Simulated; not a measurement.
# ZnGe2N3: one candidate of a structure search, part 2 of 3

Aim: relax a trial structure of ZnGe2N3 and see where it ends.

DFT PBE, scalar-relativistic, plane waves, PAW. The steps go on from the part before.

### 3 Rough relaxation on the coarse mesh

Input file input.yaml:

```yaml
crystal:
  lattice:
    - [3.85163673, 0.0, 0.0]
    - [0.0, 3.85163673, 0.0]
    - [0.0, 0.0, 6.42183959]
  atoms:
    - { symbol: Zn, position: [0.0, 0.0, 0.0] }
    - { symbol: Ge, position: [0.0, 0.0, 0.29326565] }
    - { symbol: Ge, position: [0.0, 0.0, 0.70673435] }
    - { symbol: "N", position: [0.0, 0.5, 0.0] }
    - { symbol: "N", position: [0.5, 0.0, 0.0] }
    - { symbol: "N", position: [0.0, 0.0, 0.5] }
basis:
  ecutwfc: 420
kpoints:
  mp_grid: { grid: [4, 4, 4] }
hamiltonian:
  xc: pbe
scf:
  occupations: { method: gaussian, width: 0.1 }
  lower_state_search: "off"
output:
  forces: true
  stress: true
  eigenvalues: true
relax:
  adjacent_minimum: "off"
  f_tol: 0.04
  max_steps: 70
  cell: { stress_tol: 0.4 }
```

On the command line:

```sh
dft run input.yaml --threads 1 --pin off --max-ram 2560MiB --backend cpu --events-out ev --progress --plain --runs-dir out
```

The program printed:

```text
Warning: RAYON_NUM_THREADS=1 ignored (pool sized by the plan → 1); use --threads N
Engine: dft, x86_64-unknown-linux-gnu
Pseudopotentials: kind: paw
Pseudopotential: Zn, paw, valence charge 12, recommended cutoff 420 eV (normal), Zn.paw
Pseudopotential: Ge, paw, valence charge 14, recommended cutoff 420 eV (normal), Ge.paw
Pseudopotential: N, paw, valence charge 5, recommended cutoff 420 eV (normal), N.paw
Functional definition: PBE
  parameter kappa = 0.804
  parameter beta = 0.06672455060314922
  exchange = pbe_x(kappa = kappa, mu = beta*pi^2/3)
  correlation = pbe_c(beta = beta)
Crystal: 6 atoms, lattice volume = 95.269 Å³
Basis set: ecut = 420 eV, 1869 PW (Γ), exchange–correlation on 54×54×90 points (8 copies of the dense FFT grid, shifted against one another)
Bands: 34, of which v1, the nominal top of the filled ones, is band 28 counted from 1 (27 counted from 0)
Symmetry: 16 space group operations
Space group: P4/mmm (ITA 123), of the structure as read, at distance tolerance 4.6e-5 Å
k-points: 18 of 64
Non-local potential: Zn, projectors of the file, l = 0: 2, l = 1: 2, l = 2: 3, l = 3: 1
Non-local potential: Ge, projectors of the file, l = 0: 2, l = 1: 2, l = 2: 3, l = 3: 1
Non-local potential: N, projectors of the file, l = 0: 2, l = 1: 2, l = 2: 1
PAW form: soft (Blöchl's): semilocal exchange-correlation on the pseudo side does not see the compensation charge
PAW one-centre angular grid: Zn, 590 points (default); XC on 64 Gauss nodes
PAW one-centre angular grid: Ge, 590 points (default); XC on 64 Gauss nodes
PAW one-centre angular grid: N, 110 points (default); XC on 64 Gauss nodes
Initial density: superposition of atomic densities (neutral atoms: chi_scale 0, normalization atom), corrected by the library's trained network
Initial wavefunctions: pseudopotential atomic-orbital guess
Functional: x = pbe(κ = 0.804, μ = 0.2195149727645171), c = pbe(β = 0.06672455060314922)
SCF iter   1: F=—  HF=-13034.907732 eV  |F-HF|=—  |Δ(HF+E_count)|=         —  Δρ=1.61e-2  dr2=1.58e-1  ethr=1.77e-3  ⟨swp⟩=5.8  Hψ=2533  notcnv=0
preconditioner: auto → LDOS  [metal: Δε(μ)=0.047 eV  Ē_g=17.364 eV  σ=0.100 eV  W_gap=0.26  n_scr=20 (ndim 8)  ℏωp=28.2 eV  f_vac=0.179  D(μ)=4.08/eV (n_scr^D=36)  β→1.0]
SCF iter   2: F=—  HF=-13034.897887 eV  |F-HF|=—  |Δ(HF+E_count)|=   9.84e-3  Δρ=5.51e-3  dr2=1.66e-2  ethr=2.88e-4  ⟨swp⟩=2.0  Hψ=1039  notcnv=0  defer=25
SCF iter   3: F=—  HF=-13034.895990 eV  |F-HF|=—  |Δ(HF+E_count)|=   1.90e-3  Δρ=1.03e-3  dr2=5.12e-4  ethr=3.02e-5  ⟨swp⟩=2.2  Hψ=893  notcnv=0  defer=25
SCF iter   4: F=—  HF=-13034.896293 eV  |F-HF|=—  |Δ(HF+E_count)|=   3.03e-4  Δρ=9.28e-4  dr2=4.92e-4  ethr=9.31e-7  ⟨swp⟩=2.0  Hψ=887  notcnv=0  defer=25
SCF iter   5: F=—  HF=-13034.896116 eV  |F-HF|=—  |Δ(HF+E_count)|=   1.77e-4  Δρ=2.03e-4  dr2=2.84e-5  ethr=8.94e-7  ⟨swp⟩=2.0  Hψ=825  notcnv=0  defer=25
SCF iter   6: F=—  HF=-13034.896161 eV  |F-HF|=—  |Δ(HF+E_count)|=   4.50e-5  Δρ=3.82e-5  dr2=1.26e-6  ethr=5.16e-8  ⟨swp⟩=2.0  Hψ=822  notcnv=0  defer=25
SCF iter   7: F=-13034.896161 eV  HF=-13034.896161 eV  |F-HF|=4.02e-8  |Δ(HF+E_count)|=   3.59e-7  Δρ=7.11e-6  dr2=7.52e-8  ethr=1.82e-10  ⟨swp⟩=7.5  Hψ=3012  notcnv=0
SCF 1 converged in 7 iterations: F = -13034.896161 eV  dr2 = 7.52e-8
relax step   1: F+E_penalty+E_count = -13034.89616138 eV  Δ(F+E_penalty+E_count) = +0.000e0 eV  max|allowed force component| = 3.121e1 eV/Å  Δτ_max = 0.0000 Å  P = +87.875 GPa  Ω = 95.269 Å³  (7 SCF iters, dr2 threshold 1.00e-7 eV, accepted)
Crystal: 6 atoms, lattice volume = 100.626 Å³
Basis set: ecut = 420 eV, 1983 PW (Γ), exchange–correlation on 54×54×90 points (8 copies of the dense FFT grid, shifted against one another)
Initial density: handed on by an earlier stage of this run
Initial wavefunctions: those handed on with the density
iter 1 solved again at ethr=2.90e-3 eV; its pass at ethr=3.10e-3 eV (dr2=1.60e0 eV) is discarded
SCF iter   1: F=—  HF=-13043.469662 eV  |F-HF|=—  |Δ(HF+E_count)|=         —  Δρ=4.20e-2  dr2=1.61e0  ethr=2.90e-3  ⟨swp⟩=1.0  Hψ=2961  notcnv=0
preconditioner: auto → LDOS  [insulator: Δε(μ)=0.106 eV  Ē_g=16.872 eV  σ=0.100 eV  W_gap=0.53  n_scr=20 (ndim 8)  ℏωp=27.5 eV  f_vac=0.211  D(μ)=3.73/eV (n_scr^D=36)  ε∞_Penn≈3.6  β→1.0]
SCF iter   2: F=—  HF=-13043.149839 eV  |F-HF|=—  |Δ(HF+E_count)|=   3.20e-1  Δρ=1.52e-2  dr2=3.69e-1  ethr=2.90e-3  ⟨swp⟩=2.9  Hψ=1140  notcnv=0
SCF iter   3: F=—  HF=-13043.083866 eV  |F-HF|=—  |Δ(HF+E_count)|=   6.60e-2  Δρ=5.01e-3  dr2=1.66e-2  ethr=6.70e-4  ⟨swp⟩=3.2  Hψ=1261  notcnv=0  defer=16
SCF iter   4: F=—  HF=-13043.080849 eV  |F-HF|=—  |Δ(HF+E_count)|=   3.02e-3  Δρ=3.54e-3  dr2=7.02e-3  ethr=3.02e-5  ⟨swp⟩=2.1  Hψ=1232  notcnv=0  defer=24
SCF iter   5: F=—  HF=-13043.077862 eV  |F-HF|=—  |Δ(HF+E_count)|=   2.99e-3  Δρ=5.09e-4  dr2=1.17e-4  ethr=1.28e-5  ⟨swp⟩=2.0  Hψ=915  notcnv=0  defer=24
SCF iter   6: F=—  HF=-13043.077773 eV  |F-HF|=—  |Δ(HF+E_count)|=   8.89e-5  Δρ=1.85e-4  dr2=3.79e-5  ethr=2.12e-7  ⟨swp⟩=2.0  Hψ=1099  notcnv=0  defer=24
SCF iter   7: F=—  HF=-13043.077770 eV  |F-HF|=—  |Δ(HF+E_count)|=   2.61e-6  Δρ=4.44e-5  dr2=1.54e-6  ethr=6.89e-8  ⟨swp⟩=2.0  Hψ=1050  notcnv=0  defer=24
SCF iter   8: F=-13043.077771 eV  HF=-13043.077771 eV  |F-HF|=1.42e-8  |Δ(HF+E_count)|=   5.66e-7  Δρ=1.01e-5  dr2=8.63e-8  ethr=1.09e-9  ⟨swp⟩=9.3  Hψ=2770  notcnv=0
SCF 2 converged in 8 iterations: F = -13043.077771 eV  dr2 = 8.63e-8
relax step   2: F+E_penalty+E_count = -13043.07777089 eV  Δ(F+E_penalty+E_count) = -8.182e0 eV  max|allowed force component| = 8.456e0 eV/Å  Δτ_max = 0.0722 Å  P = +50.903 GPa  Ω = 100.626 Å³  energy of the carried Pulay correction = -1.328e-2 eV  (8 SCF iters, dr2 threshold 6.00e-7 eV, accepted)
Crystal: 6 atoms, lattice volume = 106.174 Å³
Basis set: ecut = 420 eV, 2111 PW (Γ), exchange–correlation on 54×54×90 points (8 copies of the dense FFT grid, shifted against one another)
iter 1 solved again at ethr=1.08e-3 eV; its pass at ethr=3.10e-3 eV (dr2=5.92e-1 eV) is discarded
SCF iter   1: F=—  HF=-13046.507628 eV  |F-HF|=—  |Δ(HF+E_count)|=         —  Δρ=2.04e-2  dr2=5.96e-1  ethr=1.08e-3  ⟨swp⟩=1.0  Hψ=2933  notcnv=0
preconditioner: auto → LDOS  [insulator: Δε(μ)=0.165 eV  Ē_g=16.413 eV  σ=0.100 eV  W_gap=0.61  n_scr=28 (ndim 8)  ℏωp=26.7 eV  f_vac=0.208  D(μ)=4.81/eV (n_scr^D=38)  ε∞_Penn≈3.7  β→1.0]
SCF iter   2: F=—  HF=-13046.486960 eV  |F-HF|=—  |Δ(HF+E_count)|=   2.07e-2  Δρ=1.98e-2  dr2=4.13e-1  ethr=1.08e-3  ⟨swp⟩=3.0  Hψ=1147  notcnv=0
SCF iter   3: F=—  HF=-13046.385829 eV  |F-HF|=—  |Δ(HF+E_count)|=   1.01e-1  Δρ=3.18e-3  dr2=1.45e-2  ethr=7.50e-4  ⟨swp⟩=2.4  Hψ=1171  notcnv=0  defer=23
SCF iter   4: F=—  HF=-13046.383773 eV  |F-HF|=—  |Δ(HF+E_count)|=   2.06e-3  Δρ=5.71e-4  dr2=2.76e-4  ethr=2.63e-5  ⟨swp⟩=2.0  Hψ=898  notcnv=0  defer=23
SCF iter   5: F=—  HF=-13046.383483 eV  |F-HF|=—  |Δ(HF+E_count)|=   2.90e-4  Δρ=2.14e-4  dr2=3.41e-5  ethr=5.03e-7  ⟨swp⟩=2.1  Hψ=1068  notcnv=0  defer=23
SCF iter   6: F=—  HF=-13046.383497 eV  |F-HF|=—  |Δ(HF+E_count)|=   1.38e-5  Δρ=1.16e-4  dr2=7.80e-6  ethr=6.20e-8  ⟨swp⟩=2.0  Hψ=1079  notcnv=0  defer=23
SCF iter   7: F=—  HF=-13046.383494 eV  |F-HF|=—  |Δ(HF+E_count)|=   2.75e-6  Δρ=3.19e-5  dr2=7.19e-7  ethr=1.42e-8  ⟨swp⟩=2.2  Hψ=1066  notcnv=0  defer=23
SCF iter   8: F=-13046.383494 eV  HF=-13046.383494 eV  |F-HF|=3.64e-8  |Δ(HF+E_count)|=   2.72e-8  Δρ=1.12e-5  dr2=1.10e-7  ethr=1.09e-9  ⟨swp⟩=10.1  Hψ=2774  notcnv=0
SCF 3 converged in 8 iterations: F = -13046.383494 eV  dr2 = 1.10e-7
relax step   3: F+E_penalty+E_count = -13046.38349376 eV  Δ(F+E_penalty+E_count) = -3.306e0 eV  max|allowed force component| = 4.153e0 eV/Å  Δτ_max = 0.0045 Å  P = +31.919 GPa  Ω = 106.174 Å³  energy of the carried Pulay correction = -2.629e-2 eV  (8 SCF iters, dr2 threshold 6.00e-7 eV, accepted)
[... from here on, the SCF cycles and remarks between the steps are left out ...]
relax step   4: F+E_penalty+E_count = -13048.40495539 eV  Δ(F+E_penalty+E_count) = -2.021e0 eV  max|allowed force component| = 1.091e0 eV/Å  Δτ_max = 0.0051 Å  P = +18.180 GPa  Ω = 111.734 Å³  energy of the carried Pulay correction = -3.864e-2 eV  (8 SCF iters, dr2 threshold 6.00e-7 eV, accepted)
relax step   5: F+E_penalty+E_count = -13049.46537105 eV  Δ(F+E_penalty+E_count) = -1.060e0 eV  max|allowed force component| = 1.703e0 eV/Å  Δτ_max = 0.0333 Å  P = +9.844 GPa  Ω = 116.126 Å³  energy of the carried Pulay correction = -4.793e-2 eV  (8 SCF iters, dr2 threshold 6.00e-7 eV, accepted)
relax step   6: F+E_penalty+E_count = -13049.98416708 eV  Δ(F+E_penalty+E_count) = -5.188e-1 eV  max|allowed force component| = 4.402e-1 eV/Å  Δτ_max = 0.0101 Å  P = +2.918 GPa  Ω = 119.686 Å³  energy of the carried Pulay correction = -5.519e-2 eV  (8 SCF iters, dr2 threshold 6.00e-7 eV, accepted)
relax step   7: F+E_penalty+E_count = -13050.06750157 eV  Δ(F+E_penalty+E_count) = -8.333e-2 eV  max|allowed force component| = 3.155e-2 eV/Å  Δτ_max = 0.0077 Å  P = +0.137 GPa  Ω = 120.666 Å³  energy of the carried Pulay correction = -5.715e-2 eV  (7 SCF iters, dr2 threshold 6.00e-7 eV, accepted)
relax step   8: F+E_penalty+E_count = -13050.07036297 eV  Δ(F+E_penalty+E_count) = -2.861e-3 eV  max|allowed force component| = 3.323e-2 eV/Å  Δτ_max = 0.0045 Å  P = -0.110 GPa  Ω = 120.499 Å³  energy of the carried Pulay correction = -5.682e-2 eV  (5 SCF iters, dr2 threshold 6.00e-7 eV, accepted)
relax step   9: F+E_penalty+E_count = -13050.72448756 eV  Δ(F+E_penalty+E_count) = -6.541e-1 eV  max|allowed force component| = 3.682e-1 eV/Å  Δτ_max = 0.0000 Å  P = +4.816 GPa  Ω = 120.499 Å³  stress off target by 1.19e1 GPa  SCF on the basis re-selected at this cell (its energy is not comparable with the rows above)  (9 SCF iters)
relax step  10: F+E_penalty+E_count = -13050.97834709 eV  Δ(F+E_penalty+E_count) = -2.539e-1 eV  max|allowed force component| = 2.313e-1 eV/Å  Δτ_max = 0.0378 Å  P = +1.132 GPa  Ω = 127.251 Å³  energy of the carried Pulay correction = -1.355e-2 eV  (7 SCF iters, dr2 threshold 6.00e-7 eV, accepted)
relax step  11: F+E_penalty+E_count = -13051.11765691 eV  Δ(F+E_penalty+E_count) = -1.393e-1 eV  max|allowed force component| = 3.291e-1 eV/Å  Δτ_max = 0.0393 Å  P = +0.793 GPa  Ω = 127.910 Å³  energy of the carried Pulay correction = -1.509e-2 eV  (8 SCF iters, dr2 threshold 6.00e-7 eV, accepted)
relax step  12: F+E_penalty+E_count = -13051.18588047 eV  Δ(F+E_penalty+E_count) = -6.822e-2 eV  max|allowed force component| = 2.173e-2 eV/Å  Δτ_max = 0.0482 Å  P = +0.489 GPa  Ω = 130.158 Å³  energy of the carried Pulay correction = -2.099e-2 eV  (8 SCF iters, dr2 threshold 6.00e-7 eV, accepted)
relax step  13: F+E_penalty+E_count = -13051.18924647 eV  Δ(F+E_penalty+E_count) = -3.366e-3 eV  max|allowed force component| = 4.499e-2 eV/Å  Δτ_max = 0.0170 Å  P = +0.170 GPa  Ω = 131.400 Å³  energy of the carried Pulay correction = -2.458e-2 eV  (7 SCF iters, dr2 threshold 6.00e-7 eV, accepted)
relax step  14: F+E_penalty+E_count = -13051.18808892 eV  Δ(F+E_penalty+E_count) = +1.158e-3 eV  max|allowed force component| = 2.156e-2 eV/Å  Δτ_max = 0.0011 Å  P = -0.060 GPa  Ω = 131.841 Å³  energy of the carried Pulay correction = -2.592e-2 eV  (7 SCF iters, dr2 threshold 1.27e-7 eV, accepted)
relax step  15: F+E_penalty+E_count = -13051.25906032 eV  Δ(F+E_penalty+E_count) = -7.097e-2 eV  max|allowed force component| = 4.656e-2 eV/Å  Δτ_max = 0.0000 Å  P = +0.305 GPa  Ω = 131.841 Å³  stress off target by 1.13e0 GPa  SCF on the basis re-selected at this cell (its energy is not comparable with the rows above)  (9 SCF iters)
relax step  16: F+E_penalty+E_count = -13051.27043255 eV  Δ(F+E_penalty+E_count) = -1.137e-2 eV  max|allowed force component| = 3.288e-2 eV/Å  Δτ_max = 0.0212 Å  P = +0.125 GPa  Ω = 133.390 Å³  energy of the carried Pulay correction = -2.482e-3 eV  (8 SCF iters, dr2 threshold 6.00e-7 eV, accepted)
relax step  17: F+E_penalty+E_count = -13051.27070044 eV  Δ(F+E_penalty+E_count) = -2.679e-4 eV  max|allowed force component| = 1.958e-2 eV/Å  Δτ_max = 0.0194 Å  P = -0.064 GPa  Ω = 135.229 Å³  energy of the carried Pulay correction = -5.656e-3 eV  (8 SCF iters, dr2 threshold 4.10e-7 eV, accepted)
Basis set: ecut = 420 eV, 2625 PW (Γ), exchange–correlation on 54×54×144 points (8 copies of the dense FFT grid, shifted against one another)
iter 1 solved again at ethr=4.05e-7 eV; its pass at ethr=3.10e-3 eV (dr2=2.23e-4 eV) is discarded
SCF iter   1: F=—  HF=-13051.256109 eV  |F-HF|=—  |Δ(HF+E_count)|=         —  Δρ=7.35e-4  dr2=1.05e-4  ethr=4.05e-7  ⟨swp⟩=2.2  Hψ=3758  notcnv=0
preconditioner: auto → LDOS  [metal: Δε(μ)=0.028 eV  Ē_g=15.040 eV  σ=0.100 eV  W_gap=0.16  n_scr=26 (ndim 8)  ℏωp=23.7 eV  f_vac=0.152  D(μ)=7.24/eV (n_scr^D=72)  β→1.0]
SCF iter   2: F=—  HF=-13051.277714 eV  |F-HF|=—  |Δ(HF+E_count)|=   2.16e-2  Δρ=2.03e-4  dr2=9.24e-5  ethr=1.92e-7  ⟨swp⟩=2.1  Hψ=935  notcnv=0
SCF iter   3: F=—  HF=-13051.277473 eV  |F-HF|=—  |Δ(HF+E_count)|=   2.41e-4  Δρ=9.71e-5  dr2=1.91e-5  ethr=1.68e-7  ⟨swp⟩=2.0  Hψ=899  notcnv=0
SCF iter   4: F=—  HF=-13051.277490 eV  |F-HF|=—  |Δ(HF+E_count)|=   1.72e-5  Δρ=6.42e-5  dr2=5.40e-6  ethr=3.47e-8  ⟨swp⟩=2.0  Hψ=831  notcnv=0
SCF iter   5: F=—  HF=-13051.277619 eV  |F-HF|=—  |Δ(HF+E_count)|=   1.29e-4  Δρ=1.21e-5  dr2=2.42e-7  ethr=9.83e-9  ⟨swp⟩=2.0  Hψ=774  notcnv=0
SCF iter   6: F=—  HF=-13051.277620 eV  |F-HF|=—  |Δ(HF+E_count)|=   1.12e-6  Δρ=4.18e-6  dr2=2.04e-8  ethr=4.41e-10  ⟨swp⟩=2.0  Hψ=1064  notcnv=0
SCF iter   7: F=—  HF=-13051.277620 eV  |F-HF|=—  |Δ(HF+E_count)|=   8.19e-9  Δρ=4.19e-6  dr2=2.12e-8  ethr=6.98e-12  ⟨swp⟩=4.5  Hψ=2148  notcnv=0
SCF iter   8: F=—  HF=-13051.277620 eV  |F-HF|=—  |Δ(HF+E_count)|=   1.06e-8  Δρ=2.44e-6  dr2=8.26e-9  ethr=3.72e-11  ⟨swp⟩=1.5  Hψ=621  notcnv=0
SCF iter   9: F=-13051.277620 eV  HF=-13051.277620 eV  |F-HF|=2.59e-9  |Δ(HF+E_count)|=  5.49e-10  Δρ=1.45e-6  dr2=2.55e-9  ethr=6.98e-12  ⟨swp⟩=4.0  Hψ=1947  notcnv=0
SCF 18 converged in 9 iterations: F = -13051.277620 eV  dr2 = 2.55e-9
relax step  18: F+E_penalty+E_count = -13051.27762009 eV  Δ(F+E_penalty+E_count) = -6.920e-3 eV  max|allowed force component| = 1.966e-2 eV/Å  Δτ_max = 0.0000 Å  P = -0.048 GPa  Ω = 135.229 Å³  stress off target by 1.70e-1 GPa  SCF on the basis re-selected at this cell (its energy is not comparable with the rows above)  (9 SCF iters)
basis re-selected at this cell: Δ(F+E_penalty+E_count) = -6.920e-3 eV, ΔP = +0.016 GPa vs the last step (what re-selecting the basis moved, of the pressure what is left beyond the Pulay correction that the steps carried, after the strain that the cell walked since its last selection, with what the two solves' SCF thresholds leave and, on support functions, any second-order correction that the steps lacked; it is no measure of the basis error at this ecutwfc). The dense FFT grid was sized anew with the basis: this SCF ran on 27×27×72 points, the steps before it on 27×27×64, so part of this shift can come from that change (see relax.cell in the input reference). This SCF's stress stands 1.70e-1 GPa from its target on what of the cell is left free (relax.cell.stress_tol is 4.00e-1 GPa) and its largest allowed force component is 1.97e-2 eV/Å (relax.f_tol is 4.00e-2 eV/Å): within both
SCF converged after 9 iterations
Free energy (F): -13051.277620 eV
Harris-Foulkes:  -13051.277620 eV  (|F-HF|=2.59e-9)
Internal energy: -13051.241473 eV  (E = F + TS)
E sigma→0 (E₀):  -13051.259547 eV
Entropy (-TS):   -0.036147 eV (-6.024 meV/atom)
Fermi energy:    2.973505 eV
--- Per-component energies (eV) ---
  E_band       = -532.692603
  E_kinetic    = 719.196563
  E_local      = -8858.223364  (includes V_loc(G=0)·N_el)
  E_nonlocal   = 1579.691402
  E_hartree    = 3737.200467
  E_xc         = -459.199011
  E_vxc        = -396.921851  (∫ρ·V_xc dr)
  E_paw        = -6232.531054  (= ΣΔE_a)
  E_vpaw       = -1050.835729  (= ΣTr[D̂ρ^β])
  E_aug_tail   = 0.000417  (compensation charges beyond the density's cutoff)
  E_ewald      = -3537.376894
  E_smearing   = -0.036147  (= −TS)
  E_closure    = 0.000000  (closes the sum)
  Σ components = -13051.277620   (vs F -13051.277620, Δ=0.00e0)
--- Forces (eV/Å), atoms counted from 1 ---
  atom   1  Zn     0.00000000     0.00000000     0.00000000
  atom   2  Ge     0.00000000     0.00000000    -0.01965996
  atom   3  Ge    -0.00000000     0.00000000     0.01965996
  atom   4  N     -0.00000000    -0.00000000     0.00000000
  atom   5  N     -0.00000000     0.00000000     0.00000000
  atom   6  N     -0.00000000     0.00000000     0.00000000
  max |Σ_I F_I| component: 6.37e-29 eV/Å
--- Stress (GPa, compression-positive) ---
       -0.156829      -0.000000      -0.000000
       -0.000000      -0.156829       0.000000
       -0.000000       0.000000       0.170353
  P = ⅓ Tr σ = -0.0478 GPa (-0.478 kbar)
--- Band table (eV; the first three rows and the last of 18) ---
  k-point 0: bands = ["-21.5800", "-21.5796", "-21.5708", "-21.5705", "-21.5602", "-21.5011", "-21.4248", "-21.4248", "-21.4145", "-21.4145", "-11.8512", "-11.6053", "-9.5457", "-6.3067", "-3.5876", "-3.4047", "-3.3497", "-3.3497", "-2.3569", "-1.7952", "-0.8930", "-0.6165", "-0.6165", "1.0827", "1.0827", "1.8825", "3.2019", "3.6034", "3.6034", "5.9374", "5.9374", "6.1806", "7.5525", "7.5525"]
  k-point 1: bands = ["-21.5800", "-21.5796", "-21.5708", "-21.5705", "-21.5601", "-21.5011", "-21.4248", "-21.4248", "-21.4145", "-21.4145", "-11.8482", "-11.6091", "-9.5456", "-6.2980", "-3.4906", "-3.4047", "-3.3497", "-3.3497", "-2.6917", "-1.7952", "-0.6158", "-0.6158", "-0.4115", "1.0809", "1.0809", "1.5149", "3.2018", "3.6032", "3.6032", "5.9558", "5.9558", "6.4698", "7.5242", "7.5242"]
  k-point 2: bands = ["-21.5800", "-21.5796", "-21.5708", "-21.5705", "-21.5601", "-21.5011", "-21.4248", "-21.4248", "-21.4145", "-21.4145", "-11.8451", "-11.6130", "-9.5457", "-6.2893", "-3.4047", "-3.3497", "-3.3497", "-3.2626", "-3.0900", "-1.7952", "-0.6153", "-0.6153", "0.2275", "0.9336", "1.0791", "1.0791", "3.2014", "3.6033", "3.6033", "5.9747", "5.9747", "6.8543", "7.4955", "7.4955"]
  k-point 17: bands = ["-21.5755", "-21.5751", "-21.5667", "-21.5665", "-21.5561", "-21.4970", "-21.4273", "-21.4273", "-21.4166", "-21.4166", "-11.5664", "-9.7885", "-9.7885", "-5.5449", "-4.8562", "-4.7344", "-4.0641", "-3.6104", "-3.6104", "-2.3617", "-1.4583", "-0.1346", "-0.1346", "1.0247", "1.5487", "2.6690", "2.6690", "3.0862", "3.0862", "4.7404", "5.3771", "5.3771", "5.6676", "7.3780"]
--- Relaxed structure (15 steps of the walk, 15 accepted, 3 SCFs on fresh bases) ---
  F+E_penalty+E_count = -13051.27762009 eV   max|allowed force component| = 1.966e-2 eV/Å   (the final SCF, on the basis selected at the relaxed cell)
  cell:  # Å, volume = 135.2287 Å³
    - [3.754068796227531, 2.030232554902928e-34, 0.0]
    - [2.030232554902928e-34, 3.754068796227531, 0.0]
    - [0.0, 0.0, 9.59543137769714]
  atoms:
    - { symbol: Zn, position: [3.4949738040759006e-36, 4.075413621013188e-36, -1.1255364420020803e-19] }
    - { symbol: Ge, position: [1.689449278541361e-35, -7.889696085474572e-36, 0.317482736894269] }
    - { symbol: Ge, position: [-3.3227429599396615e-35, -2.0289706476358333e-35, 0.6825172631057309] }
    - { symbol: N, position: [1.408686552499188e-34, 0.5, -1.1255364420020803e-19] }
    - { symbol: N, position: [0.5, 1.092395492476488e-35, -1.1255364420020803e-19] }
    - { symbol: N, position: [1.3380190062031226e-35, 2.6488440032372147e-35, 0.5000000000000001] }
```

Run time: 52 s. Hardware: 1 thread of Intel Xeon 6975P-C (Granite Rapids), shared host; peak memory 0.45 GiB.

The steps of the relaxation:

```csv
step,energy from step 1 (eV/cell),largest force component (eV/Å),pressure (GPa),volume (Å³)
1,0.0000,31.2053,87.87,95.27
2,-8.1816,8.4556,50.90,100.63
3,-11.4873,4.1534,31.92,106.17
4,-13.5088,1.0910,18.18,111.73
5,-14.5692,1.7031,9.84,116.13
6,-15.0880,0.4402,2.92,119.69
7,-15.1713,0.0316,0.14,120.67
8,-15.1742,0.0332,-0.11,120.50
9,-15.8283,0.3682,4.82,120.50
10,-16.0822,0.2313,1.13,127.25
11,-16.2215,0.3291,0.79,127.91
12,-16.2897,0.0217,0.49,130.16
13,-16.2931,0.0450,0.17,131.40
14,-16.2919,0.0216,-0.06,131.84
15,-16.3629,0.0466,0.31,131.84
16,-16.3743,0.0329,0.12,133.39
17,-16.3745,0.0196,-0.06,135.23
18,-16.3815,0.0197,-0.05,135.23
```

Step 1 is the start. Steps 9, 15, 18 each repeat the geometry before them on a plane-wave basis chosen anew, so the energy can jump there without any move.

|  | before | after | change |
| --- | --- | --- | --- |
| a (Å) | 3.852 | 3.754 | -2.5 % |
| b (Å) | 3.852 | 3.754 | -2.5 % |
| c (Å) | 6.422 | 9.595 | +49.4 % |
| volume (Å³/atom) | 15.88 | 22.54 | +41.9 % |
| shortest distance (Å) | 1.328 | 1.751 | +31.9 % |
| space group (0.01 Å) | P4/mmm | P4/mmm | same |

Forces and stress were held to the start's 16 operations: a distortion of lower symmetry was not tested.

[end of part 2 of 3]
